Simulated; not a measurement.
# CH6BNO2: the cost of one run

The runs use an electronic-structure code, Gaussian basis; PBE0-D4/def2-TZVP structures, single points in def2-TZVPP, no counterpoise correction.

Levels: SPW92, PBE-D4, BLYP-D4, r2SCAN-D4, B97M-V, PBE0-D4, B3LYP-D4, r2SCAN0-D4, BHLYP-D4, CAM-B3LYP-D4, wB97X-V, wB97M-V, B2PLYP, PBE-QIDH, RPA on PBE, Hartree-Fock, MP2, CCSD, CCSD(T).

Cores are frozen in the correlated methods. B3LYP uses VWN-RPA correlation. B2PLYP carries no dispersion term here.

94 further runs of the same task are left out: 94 set aside as unsound or not needed. Runs told in other sessions of the task aren't counted.

## Step 1: Where the work starts

The complex: 13 atoms, charge 0, spin multiplicity 1.

Atoms are counted from 1 here; the program's logs count them from 0.

Bond lengths: B1–N2 1.413 Å, B1–O4 1.377 Å, B1–O5 1.372 Å, N2–C3 1.438 Å, N2–H8 1.006 Å, C3–H9 1.094 Å, C3–H10 1.093 Å, C3–H11 1.097 Å, O4–H12 0.958 Å, O5–H13 0.959 Å, H6–H7 0.748 Å. Angles: N2–B1–O4 124.2°, N2–B1–O5 117.8°, O4–B1–O5 118.0°, B1–N2–C3 127.5°, B1–N2–H8 116.9°, C3–N2–H8 115.3°, N2–C3–H9 110.6°, N2–C3–H10 111.1°, N2–C3–H11 113.3°, H9–C3–H10 106.0°, H9–C3–H11 107.6°, H10–C3–H11 107.9°, B1–O4–H12 114.3°, B1–O5–H13 111.4°.

As a file:

```csv
atom,x (Å),y (Å),z (Å)
B1,-0.65879,0.74598,-0.69597
N2,-0.59090,-0.14886,0.39487
C3,0.00032,-1.45932,0.41656
O4,-0.09176,0.50755,-1.92803
O5,-1.32160,1.93335,-0.51006
H6,1.74916,0.80427,1.41801
H7,2.43067,0.84381,1.72374
H8,-1.09398,0.10930,1.22668
H9,0.78210,-1.54078,-0.34399
H10,0.48929,-1.65548,1.37452
H11,-0.72307,-2.26403,0.23594
H12,0.33335,-0.34682,-2.00813
H13,-1.30479,2.47091,-1.30405
```

Its parts: CH6BNO2 holds atoms 1, 2, 3, 4, 5, 8, 9, 10, 11, 12, 13; H2 holds atoms 6, 7. Each part counts its atoms afresh in its own runs.

## Step 2: Relaxing CH6BNO2 alone

relax-a/in.yaml reads:

```yaml
crystal:
  periodic: [false, false, false]
  atoms:
    - {symbol: B, position_ang: [-0.658788, 0.745983, -0.695970]}
    - {symbol: N, position_ang: [-0.590896, -0.148858, 0.394874]}
    - {symbol: C, position_ang: [0.000321, -1.459321, 0.416562]}
    - {symbol: O, position_ang: [-0.091758, 0.507549, -1.928034]}
    - {symbol: O, position_ang: [-1.321601, 1.933354, -0.510055]}
    - {symbol: H, position_ang: [-1.093985, 0.109295, 1.226684]}
    - {symbol: H, position_ang: [0.782100, -1.540776, -0.343989]}
    - {symbol: H, position_ang: [0.489292, -1.655479, 1.374519]}
    - {symbol: H, position_ang: [-0.723073, -2.264025, 0.235941]}
    - {symbol: H, position_ang: [0.333353, -0.346819, -2.008129]}
    - {symbol: H, position_ang: [-1.304792, 2.470914, -1.304051]}
basis:
  gaussian: {orbitals: def2-TZVP}
hamiltonian: {xc: pbe0, dispersion: d4}
relax: {f_tol: 0.005, max_steps: 200}
```

On the command line:

```sh
$ dft run in.yaml --threads 8 --pin off --events-out ev --progress --plain --max-ram 19148MiB
```

**Question.** How long does this run take on 8 threads of Oxide Virtual Turin-like, shared host?

About 13 s.
